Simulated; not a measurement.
# A Si vacancy in alpha-quartz SiO2, 71 atoms, charge −4

How high is the barrier for this jump? The start is relaxed, a band joins it to the far end, and PBEsol and HSE06 are the levels used.

All numbers are computed with an electronic-structure code (PAW, plane waves).

### 1 The system as built

71 atoms (23 Si, 48 O); a = 9.902 Å, b = 9.902 Å, c = 10.886 Å, α = 90.00°, β = 90.00°, γ = 120.00°. All atoms were shaken off their sites by about 0.02 Å along each axis. Defect site 1: (0.265, 0.265, 0.500).

Steps to follow: (2) PBEsol relaxation at the single k point (¼, ¼, ¼), on 1 × NVIDIA H100 80GB HBM3 with 4 threads of AMD EPYC 7R13; (3) HSE06 single point at the single k point (¼, ¼, ¼), on 1 × NVIDIA H100 80GB HBM3 with 4 threads of AMD EPYC 7R13; (4) PBEsol band at the single k point (¼, ¼, ¼), on 1 × NVIDIA H100 80GB HBM3 with 4 threads of AMD EPYC 7R13.

### 2 PBEsol relaxation in the fixed cell

in.yaml

```yaml
crystal:
  lattice:
    - [9.901639, 0.000000, 0.000000]
    - [-4.950819, 8.575071, 0.000000]
    - [0.000000, 0.000000, 10.885880]
  atoms:
    - { symbol: Si, position: [0.237039, 0.003623, 0.166257] }
    - { symbol: Si, position: [0.236838, 0.000569, 0.667494] }
    - { symbol: Si, position: [0.240087, 0.500625, 0.164073] }
    - { symbol: Si, position: [0.235738, 0.501652, 0.665161] }
    - { symbol: Si, position: [0.731596, 0.998135, 0.165359] }
    - { symbol: Si, position: [0.738011, 0.002087, 0.667781] }
    - { symbol: Si, position: [0.730518, 0.497112, 0.164520] }
    - { symbol: Si, position: [0.734901, 0.499409, 0.664357] }
    - { symbol: Si, position: [0.998322, 0.235649, 0.332216] }
    - { symbol: Si, position: [0.002249, 0.233537, 0.831460] }
    - { symbol: Si, position: [0.998833, 0.731434, 0.334483] }
    - { symbol: Si, position: [0.999270, 0.733287, 0.835054] }
    - { symbol: Si, position: [0.499770, 0.234061, 0.330937] }
    - { symbol: Si, position: [0.501823, 0.238023, 0.833498] }
    - { symbol: Si, position: [0.499894, 0.736847, 0.332217] }
    - { symbol: Si, position: [0.500318, 0.735771, 0.835966] }
    - { symbol: Si, position: [0.266051, 0.264696, 0.998073] }
    - { symbol: Si, position: [0.265495, 0.764044, 0.999764] }
    - { symbol: Si, position: [0.263235, 0.761642, 0.499706] }
    - { symbol: Si, position: [0.767171, 0.264027, 0.000356] }
    - { symbol: Si, position: [0.762575, 0.262462, 0.500912] }
    - { symbol: Si, position: [0.763321, 0.766935, 0.998108] }
    - { symbol: Si, position: [0.762787, 0.765220, 0.501477] }
    - { symbol: O, position: [0.208643, 0.134040, 0.106082] }
    - { symbol: O, position: [0.211648, 0.138060, 0.606882] }
    - { symbol: O, position: [0.209239, 0.633353, 0.109772] }
    - { symbol: O, position: [0.205597, 0.634475, 0.604785] }
    - { symbol: O, position: [0.705606, 0.135515, 0.108167] }
    - { symbol: O, position: [0.705953, 0.131550, 0.606350] }
    - { symbol: O, position: [0.707443, 0.636586, 0.106750] }
    - { symbol: O, position: [0.707749, 0.627183, 0.605268] }
    - { symbol: O, position: [0.364585, 0.070566, 0.272584] }
    - { symbol: O, position: [0.365953, 0.068713, 0.774541] }
    - { symbol: O, position: [0.365269, 0.571363, 0.272116] }
    - { symbol: O, position: [0.364578, 0.572935, 0.773380] }
    - { symbol: O, position: [0.867000, 0.074011, 0.271862] }
    - { symbol: O, position: [0.866555, 0.074804, 0.772927] }
    - { symbol: O, position: [0.867038, 0.575179, 0.271179] }
    - { symbol: O, position: [0.867739, 0.575955, 0.771500] }
    - { symbol: O, position: [0.430242, 0.296108, 0.440884] }
    - { symbol: O, position: [0.429908, 0.295334, 0.938222] }
    - { symbol: O, position: [0.426633, 0.795653, 0.438664] }
    - { symbol: O, position: [0.428399, 0.798430, 0.937950] }
    - { symbol: O, position: [0.932072, 0.299045, 0.440939] }
    - { symbol: O, position: [0.928604, 0.291708, 0.939291] }
    - { symbol: O, position: [0.928755, 0.792022, 0.440845] }
    - { symbol: O, position: [0.927311, 0.798046, 0.937741] }
    - { symbol: O, position: [0.135037, 0.207544, 0.391262] }
    - { symbol: O, position: [0.137422, 0.208137, 0.897308] }
    - { symbol: O, position: [0.134263, 0.708823, 0.396106] }
    - { symbol: O, position: [0.130963, 0.709917, 0.889274] }
    - { symbol: O, position: [0.631439, 0.206879, 0.397731] }
    - { symbol: O, position: [0.634273, 0.208243, 0.889213] }
    - { symbol: O, position: [0.634011, 0.703444, 0.393235] }
    - { symbol: O, position: [0.636870, 0.710129, 0.890279] }
    - { symbol: O, position: [0.074238, 0.365868, 0.227041] }
    - { symbol: O, position: [0.074602, 0.368488, 0.727385] }
    - { symbol: O, position: [0.071004, 0.866256, 0.225120] }
    - { symbol: O, position: [0.072817, 0.866981, 0.725818] }
    - { symbol: O, position: [0.575153, 0.366634, 0.226583] }
    - { symbol: O, position: [0.572474, 0.369829, 0.726143] }
    - { symbol: O, position: [0.574074, 0.863217, 0.227410] }
    - { symbol: O, position: [0.571639, 0.863322, 0.724050] }
    - { symbol: O, position: [0.293133, 0.426907, 0.061564] }
    - { symbol: O, position: [0.296410, 0.427305, 0.561133] }
    - { symbol: O, position: [0.297038, 0.924806, 0.060159] }
    - { symbol: O, position: [0.296483, 0.930252, 0.559331] }
    - { symbol: O, position: [0.794919, 0.428849, 0.064394] }
    - { symbol: O, position: [0.793783, 0.429823, 0.555445] }
    - { symbol: O, position: [0.794862, 0.928594, 0.059897] }
    - { symbol: O, position: [0.793591, 0.927626, 0.560854] }
  symmetry: { detect: false }
kpoints:
  mp_grid: { grid: [1, 1, 1], shift: [0.25, 0.25, 0.25] }
hamiltonian:
  xc: pbesol
total_charge: -4
scf:
  occupations: { method: fermi_dirac, width: 0.01 }
relax:
  f_tol: 0.03
  max_steps: 80
  escape_saddle: false
  adjacent_minimum: "off"
output:
  forces: true
  eigenvalues: true
  populations: true
  charged_corrections: { epsilon: 4.5 }
  write_density: true
  write_potential: true
  elf: true
  volumetric_format: npy
```

On the command line:

```bash
$ dft run in.yaml --threads 4 --pin off --max-ram 61750MiB --runs-dir r --events-out ev --progress --plain --backend cuda --devices 0, --max-vram 37GiB
```

The program printed:

```text
Pseudopotentials: kind: paw
Functional definition: PBEsol
  exchange = pbesol_x
  correlation = pbesol_c
Crystal: 71 atoms, lattice volume = 924.290 Å³
Basis set: ecut = 420 eV, 18049 PW (Γ), exchange–correlation on 144×144×150 points (8 copies of the dense FFT grid, shifted against one another)
Bands: 263, of which v1, the nominal top of the filled ones, is band 192 counted from 1 (191 counted from 0)
Symmetry: 1 space group operations
k-points: 1
Non-local potential: Si, projectors of the file, l = 0: 2, l = 1: 2, l = 2: 2
Non-local potential: O, projectors of the file, l = 0: 2, l = 1: 2, l = 2: 1
PAW form: soft (Blöchl's): semilocal exchange-correlation on the pseudo side does not see the compensation charge
PAW frozen core: Si, regenerated for the run's functional, and the local potential with it (the file was generated under x = pbe(κ = 0.804, μ = 0.2195149727645171), c = pbe(β = 0.06672455060314922))
PAW frozen core: O, regenerated for the run's functional, and the local potential with it (the file was generated under x = pbe(κ = 0.804, μ = 0.2195149727645171), c = pbe(β = 0.06672455060314922))
PAW one-centre angular grid: Si, 110 points (default); XC on 64 Gauss nodes
PAW one-centre angular grid: O, 110 points (default); XC on 64 Gauss nodes
Initial density: superposition of atomic densities (neutral atoms scaled as one to the charged cell's electrons: chi_scale 0, normalization atom), corrected by the library's trained network
Initial wavefunctions: pseudopotential atomic-orbital guess
Functional: x = pbesol(κ = 0.804, μ = 0.12345679012345678), c = pbesol(β = 0.046)
SCF iter   1: F=—  HF=-41266.178598 eV  |F-HF|=—  |Δ(HF+E_count)|=         —  Δρ=4.17e-2  dr2=2.43e1  ethr=1.77e-3  ⟨swp⟩=7.0  Hψ=1272  notcnv=0  defer=36
preconditioner: auto → Resta (q_TF=auto, 2.357 Å⁻¹)  ε∞=3.2  [insulator: Δε(μ)=4.457 eV  Ē_g=16.151 eV  σ=0.010 eV  W_gap=1.00  n_scr=212 (ndim 8)  ℏωp=23.9 eV  f_vac=0.123  D(μ)=0.00/eV (n_scr^D=0)  ε∞_Penn≈3.2]
SCF iter   2: F=—  HF=-41259.614896 eV  |F-HF|=—  |Δ(HF+E_count)|=    6.56e0  Δρ=1.84e-2  dr2=3.33e0  ethr=1.77e-3  ⟨swp⟩=3.0  Hψ=476  notcnv=0  defer=67
SCF iter   3: F=—  HF=-41258.732847 eV  |F-HF|=—  |Δ(HF+E_count)|=   8.82e-1  Δρ=5.84e-3  dr2=1.35e0  ethr=8.68e-4  ⟨swp⟩=2.0  Hψ=455  notcnv=0  defer=67
SCF iter   4: F=—  HF=-41258.390377 eV  |F-HF|=—  |Δ(HF+E_count)|=   3.42e-1  Δρ=8.12e-3  dr2=7.25e-1  ethr=3.51e-4  ⟨swp⟩=2.0  Hψ=319  notcnv=0  defer=67
SCF iter   5: F=—  HF=-41258.297459 eV  |F-HF|=—  |Δ(HF+E_count)|=   9.29e-2  Δρ=1.76e-3  dr2=3.28e-2  ethr=1.89e-4  ⟨swp⟩=4.0  Hψ=458  notcnv=0  defer=66
SCF iter   6: F=—  HF=-41258.308661 eV  |F-HF|=—  |Δ(HF+E_count)|=   1.12e-2  Δρ=1.67e-3  dr2=2.74e-2  ethr=8.54e-6  ⟨swp⟩=2.0  Hψ=350  notcnv=0  defer=66
SCF iter   7: F=—  HF=-41258.305560 eV  |F-HF|=—  |Δ(HF+E_count)|=   3.10e-3  Δρ=3.50e-4  dr2=1.47e-3  ethr=7.14e-6  ⟨swp⟩=2.0  Hψ=350  notcnv=0  defer=66
SCF iter   8: F=—  HF=-41258.307058 eV  |F-HF|=—  |Δ(HF+E_count)|=   1.50e-3  Δρ=1.69e-4  dr2=2.71e-4  ethr=3.84e-7  ⟨swp⟩=2.0  Hψ=451  notcnv=0  defer=66
SCF iter   9: F=—  HF=-41258.307196 eV  |F-HF|=—  |Δ(HF+E_count)|=   1.38e-4  Δρ=5.09e-5  dr2=3.42e-5  ethr=7.06e-8  ⟨swp⟩=2.0  Hψ=344  notcnv=0  defer=66
SCF iter  10: F=-41258.307208 eV  HF=-41258.307221 eV  |F-HF|=1.28e-5  |Δ(HF+E_count)|=   2.43e-5  Δρ=4.42e-5  dr2=1.87e-5  ethr=5.86e-9  ⟨swp⟩=24.0  Hψ=3153  notcnv=0
SCF 1 converged in 10 iterations: F = -41258.307208 eV  dr2 = 1.87e-5
relax step   1: F+E_penalty+E_count = -41258.30720769 eV  Δ(F+E_penalty+E_count) = +0.000e0 eV  max|allowed force component| = 7.254e0 eV/Å  Δτ_max = 0.0000 Å  (10 SCF iters, dr2 threshold 2.25e-5 eV, accepted)
[... from here on, the SCF cycles and remarks between the steps are left out ...]
relax step   2: F+E_penalty+E_count = -41261.74530133 eV  Δ(F+E_penalty+E_count) = -3.438e0 eV  max|allowed force component| = 5.380e0 eV/Å  Δτ_max = 0.1949 Å  (6 SCF iters, dr2 threshold 1.00e-4 eV, accepted)
relax step   3: F+E_penalty+E_count = -41264.69702944 eV  Δ(F+E_penalty+E_count) = -2.952e0 eV  max|allowed force component| = 1.435e0 eV/Å  Δτ_max = 0.1947 Å  (7 SCF iters, dr2 threshold 1.00e-4 eV, accepted)
relax step   4: F+E_penalty+E_count = -41265.23244077 eV  Δ(F+E_penalty+E_count) = -5.354e-1 eV  max|allowed force component| = 8.484e-1 eV/Å  Δτ_max = 0.2000 Å  (6 SCF iters, dr2 threshold 1.00e-4 eV, accepted)
relax step   5: F+E_penalty+E_count = -41265.57830261 eV  Δ(F+E_penalty+E_count) = -3.459e-1 eV  max|allowed force component| = 4.174e-1 eV/Å  Δτ_max = 0.2000 Å  (6 SCF iters, dr2 threshold 5.12e-5 eV, accepted)
relax step   6: F+E_penalty+E_count = -41265.76485141 eV  Δ(F+E_penalty+E_count) = -1.865e-1 eV  max|allowed force component| = 1.208e-1 eV/Å  Δτ_max = 0.2000 Å  (7 SCF iters, dr2 threshold 4.22e-5 eV, accepted)
relax step   7: F+E_penalty+E_count = -41265.80057588 eV  Δ(F+E_penalty+E_count) = -3.572e-2 eV  max|allowed force component| = 1.233e-1 eV/Å  Δτ_max = 0.1185 Å  (8 SCF iters, dr2 threshold 1.22e-6 eV, accepted)
relax step   8: F+E_penalty+E_count = -41265.80449439 eV  Δ(F+E_penalty+E_count) = -3.919e-3 eV  max|allowed force component| = 1.051e-1 eV/Å  Δτ_max = 0.0460 Å  (7 SCF iters, dr2 threshold 1.27e-6 eV, accepted)
relax step   9: F+E_penalty+E_count = -41265.80802507 eV  Δ(F+E_penalty+E_count) = -3.531e-3 eV  max|allowed force component| = 1.285e-2 eV/Å  Δτ_max = 0.0166 Å  (5 SCF iters, dr2 threshold 8.04e-6 eV, accepted)
relax step  10: F+E_penalty+E_count = -41265.80802955 eV  Δ(F+E_penalty+E_count) = -4.479e-6 eV  max|allowed force component| = 1.310e-2 eV/Å  Δτ_max = 0.0000 Å  (4 SCF iters, accepted)
SCF converged after 4 iterations
Free energy (F): -41265.808030 eV
Harris-Foulkes:  -41265.808030 eV  (|F-HF|=1.16e-8)
Internal energy: -41265.808030 eV  (E = F + TS)
E sigma→0 (E₀):  -41265.808030 eV
Fermi energy:    6.270428 eV
--- Per-component energies (eV) ---
  E_band       = -1741.872692
  E_kinetic    = 9607.195159
  E_local      = -23985.125210  (includes V_loc(G=0)·N_el)
  E_nonlocal   = 2888.442522
  E_hartree    = 8609.704362
  E_xc         = -4812.295414
  E_vxc        = -5639.832574  (∫ρ·V_xc dr)
  E_paw        = -18841.056634  (= ΣΔE_a)
  E_vpaw       = -1832.092757  (= ΣTr[D̂ρ^β])
  E_aug_tail   = 0.123609  (compensation charges beyond the density's cutoff)
  E_ewald      = -14735.216139
  E_core_change = 2.419715  (= ΣΔE_core)
  E_smearing   = -0.000000  (= −TS)
  E_closure    = 0.000000  (closes the sum)
  E_deformation_potential = -45.622843  (in the stress; not in F)
  Σ components = -41265.808030   (vs F -41265.808030, Δ=0.00e0)
--- Forces (eV/Å), atoms counted from 1 ---
  atom   1  Si     0.00077732     0.00129250    -0.00136754
  atom   2  Si    -0.00374103    -0.00793137     0.00809488
[... 1 atom left out ...]
  atom   4  Si     0.00069436    -0.00762286     0.00436034
[... 4 atoms left out ...]
  atom   9  Si     0.00372226    -0.00548048    -0.00655192
[... 3 atoms left out ...]
  atom  13  Si    -0.00469331    -0.00695047    -0.01157632
  atom  14  Si    -0.00638884     0.00980928     0.01309554
[... 10 atoms left out ...]
  atom  25  O     -0.00143437     0.00553113     0.00133458
[... 6 atoms left out ...]
  atom  32  O      0.00191022     0.00935860     0.00648817
[... 7 atoms left out ...]
  atom  40  O     -0.00198097    -0.00213539    -0.00312882
  atom  41  O      0.01270158    -0.00863768    -0.00691469
[... 2 atoms left out ...]
  atom  44  O     -0.00586721     0.00324187     0.00517495
[... 3 atoms left out ...]
  atom  48  O      0.00400807     0.00120318    -0.00216726
[... 9 atoms left out ...]
  atom  58  O     -0.00569375    -0.00756928     0.00774702
[... 1 atom left out ...]
  atom  60  O     -0.00077360    -0.00881770     0.01073198
  atom  61  O      0.00322537     0.00465432    -0.00973677
[... 3 atoms left out ...]
  atom  65  O      0.00063497    -0.00239100     0.00255670
[... 6 atoms left out ...]
  max |Σ_I F_I| component: 1.39e-4 eV/Å
--- Charged-cell corrections in eV (Makov–Payne, q = -4.000 e, ε = 4.500) ---
  F (periodic)     = -41265.808030  (uncorrected; the corrections below are reported, never added to it)
  E_corr1          = +7.445587  (monopole, q²α_M/2εL)
  F Makov-Payne    = -41258.362443  (F + E_corr1; no measured alignment; for a localised charge, not one spread in a band: unchecked)
--- Band table (eV) ---
  k-point 0: bands = [... 180 lower levels ..., "2.3663", "2.3841", "2.4948", "2.5391", "3.6399", "3.8235", "3.8278", "3.8853", "3.9601", "4.0497", "4.1347", "4.1645", "8.3759", "9.0407", "9.0953", "9.2802", "9.6805", "9.9723", "10.1625", "10.3020", "10.4116", "10.4910", "10.6465", "10.6704", ... 59 higher levels ...]
--- Relaxed structure (10 steps of the walk, 10 accepted, 0 SCFs on fresh bases) ---
  F+E_penalty+E_count = -41265.80802955 eV   max|allowed force component| = 1.310e-2 eV/Å
  atoms:
    - { symbol: Si, position: [0.24846178001773941, 0.017132649932509774, 0.18513340116236693] }
    - { symbol: Si, position: [0.21391869121992116, 0.024280270506919367, 0.6753114692248934] }
[... 1 atom left out ...]
    - { symbol: Si, position: [0.24357920470992542, 0.5309551342446489, 0.6481614599206378] }
[... 4 atoms left out ...]
    - { symbol: Si, position: [1.0245046686004233, 0.21379857102640573, 0.3239663189587234] }
[... 3 atoms left out ...]
    - { symbol: Si, position: [0.5311194594674667, 0.24352067978506123, 0.3511190547197311] }
[... 11 atoms left out ...]
    - { symbol: O, position: [0.17806642596439465, 0.15916478163380887, 0.665393394081365] }
[... 14 atoms left out ...]
    - { symbol: O, position: [0.5214694351701145, 0.31784398858147844, 0.47335472431157677] }
[... 3 atoms left out ...]
    - { symbol: O, position: [0.9565996224877868, 0.27035798048681314, 0.4422245877030093] }
[... 3 atoms left out ...]
    - { symbol: O, position: [0.15945901926869802, 0.17801476983452372, 0.3338134328763536] }
[... 16 atoms left out ...]
    - { symbol: O, position: [0.31802657498695724, 0.5212297407258599, 0.5260221988844686] }
[... 6 atoms left out; the next input holds them all, rounded ...]
--- Löwdin populations: 71 sites ---
  site symbol       q [e]
     0     Si      2.2704
     1     Si      2.3635
[... 1 atom left out ...]
     3     Si      2.3696
[... 4 atoms left out ...]
     8     Si      2.3634
[... 3 atoms left out ...]
    12     Si      2.3695
[... 11 atoms left out ...]
    24      O      6.8580
[... 14 atoms left out ...]
    39      O      6.8542
[... 3 atoms left out ...]
    43      O      6.7805
[... 3 atoms left out ...]
    47      O      6.8580
[... 16 atoms left out ...]
    64      O      6.8544
[... 6 atoms left out ...]
  spilling = 0.013895 (of n_electrons = 384.000000)
```

It took 29 s on 1 × NVIDIA H100 80GB HBM3 with 4 threads of AMD EPYC 7R13, shared host; peak host memory 1.3 GiB.

Step by step:

```csv
accepted step,energy change (eV),largest force component (eV/Å),SCF cycles
1,0.000,7.254,10
2,-3.438,5.380,6
3,-6.390,1.435,7
4,-6.925,0.848,6
5,-7.271,0.417,6
6,-7.458,0.121,7
7,-7.493,0.123,8
8,-7.497,0.105,7
9,-7.501,0.013,5
10,-7.501,0.013,4
```

Largest shifts, less the median shift:

```csv
atom,shift (Å),dx,dy,dz
O65,0.944,-0.230,0.833,-0.380
O40,0.916,0.817,0.214,0.355
O25,0.790,-0.416,0.209,0.639
O48,0.779,0.409,-0.226,-0.624
O52,0.605,0.495,0.000,-0.348
O27,0.549,-0.210,0.397,0.315
O44,0.461,0.406,-0.218,0.016
O67,0.444,-0.364,0.252,-0.022
```

The shell about the vacant site (Å):

```csv
atom,before (Å),after (Å),own shift (Å)
O25,1.594,2.043,0.793
O48,1.625,2.049,0.778
O65,1.622,2.339,0.926
O40,1.640,2.343,0.890
Si2,3.085,2.892,0.409
Si9,3.101,2.895,0.422
O44,3.535,3.142,0.457
O67,3.539,3.144,0.447
```

Spacing of the frontier levels at the single k point (¼, ¼, ¼): 4.21 eV (4.164 to 8.376 eV).

Density in a lattice plane of the grid's cell (edges 9.90 and 10.89 Å, at 0.256 of the third edge), which holds Si and O.

Ten even steps from ' ' (0.01 e/Å³) to '@' (6.83 e/Å³):
```
    ..----..    ::--..      ....    ..--==..
    --%%**..    ..--::    ..::::      --**::
    ..::..                  ..          ....
                                            
                      ....                  
                        ..                  
                                            
                                            
                                            
                    ..::..              ..::
--                  ..--..            ..++@@
::                    ..    ..::::..    ::==
      ......                ..==--          
        ..                                  
....                                        
                                            
                                            
                                            
                                            
                                            
```
Columns run along the first of these edges and rows up along the second, over one cell in 22 and 20 even steps from the bottom left corner. Atoms in the plane (fractional): Si at (0.02, 0.81), Si at (0.53, 0.35), Si at (0.77, 0.99), Si at (0.79, 0.48), O at (0.96, 0.44).

ELF in the same plane.

Ten even steps from ' ' (0.00) to '@' (0.84):
```
--::%%@@@@%%..##@@@@@@==..**%%@@++..%%@@@@@@
++==@@**%%%%::++@@@@@@++--%%@@@@##::%%@@%%@@
::::@@@@@@**  ..++%%**....##%%%%==  ==%%@@%%
....::==::        ....::----....      ..::..
--==--....----      --%%@@##--          ..::
====....**%%%%==    --%%@@%%==            ..
::..  ::%%@@%%++      ==**==..    ....      
      ..++##**::                ..::::..    
--        ..      --####++..  ..::::::..::==
@@++            ::%%@@@@@@==  ........**@@@@
@@**....::..    ::##@@@@@@==..++##::..@@%%==
@@**--**####++    ++%%##==--**%%@@%%::**@@@@
++..==@@@@@@%%..  ..::..::--@@@@@@%%....++##
::::::##@@@@##..    ..::--::==%%@@##..    ..
%%%%--::++++::      ..++##++..  ..        ==
%%##--              ::**##**..          ..++
**++::    ..::--..    --++::    ..::::    --
..      ..::++++--              ::--==..    
        ..::--==::..          ....::--..    
    ==**++..::..**##**::  ..----  --..**##**
```
Columns run along the first of these edges and rows up along the second, over one cell in 22 and 20 even steps from the bottom left corner. Atoms in the plane (fractional): Si at (0.02, 0.81), Si at (0.53, 0.35), Si at (0.77, 0.99), Si at (0.79, 0.48), O at (0.96, 0.44).

Both are smooth fields of the valence electrons: close to the nuclei they are not physical.

The highest ELF values outside the cores: 0.88 beside O, off the lines to its neighbours, 0.6 Å from O; 0.86 in the shell around O, 0.6 Å from O; 0.86 on the O–Si line, 0.7 Å from O.

(Continued in part 2 of 3.)
